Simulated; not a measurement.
## TaO: the effect of target pressure

Crystal: TaO.

```
CELL_PARAMETERS angstrom
3.06611 0.00000 0.00000
-1.53306 2.65533 0.00000
0.00000 0.00000 3.85502
ATOMIC_POSITIONS crystal
Ta 0.00000 0.00000 0.50000
O 0.00000 0.00000 0.00000
```

The cell was built by a generator and needn't be a form met in nature.

Alike in all runs:

* Program: an electronic-structure code
* Task: relaxation of cell and atoms
* Functional: PBE
* Potentials or basis: built-in PAW
* Cutoff: 420 eV (not typed: the program's choice for these potentials)
* k mesh: 10 × 10 × 7
* Occupations: fermi-dirac, width 0.05 eV
* Spin: no spin polarisation

Each run relaxes the cell or the atoms first.

| target pressure | relaxed volume (Å³/atom) |
| --- | --- |
| 0 GPa | ? |
| 2 GPa | 15.41 |
| 5 GPa | 15.02 |
| 10 GPa | 14.46 |
| 20 GPa | 13.61 |
| 30 GPa | 13.00 |

What does the run with target pressure 0 GPa give?

Relaxed volume 15.69 Å³/atom.

Worked out: In Murnaghan's law V^(-B') rises as a straight line in P. The other rows fit best with B' = 4.8, V0 = 15.73 Å³/atom and B0 = 96 GPa, which gives 15.73 Å³/atom at 0 GPa, against the run's 15.69.

Caveats: the plane-wave basis is chosen anew once the cell has moved, so the energies of steps on either side of that aren't comparable; an odd number of electrons without spin polarisation forces a metal; a magnetic or distorted state may lie lower; the volume moved by over 15 % (some runs).

Run times: 6 timed runs behind this (PBE cell relaxation; inputs of 2 atoms) took 4.3 to 9 s of wall time each (median 8 s), on 2 threads of Arm Neoverse V1. Launch command: `dft run input.yaml --threads 2 --pin off --max-ram 5632MiB --backend cpu --events-out ev --progress --plain --runs-dir out`. The hosts were shared with other jobs. The program was a development build.
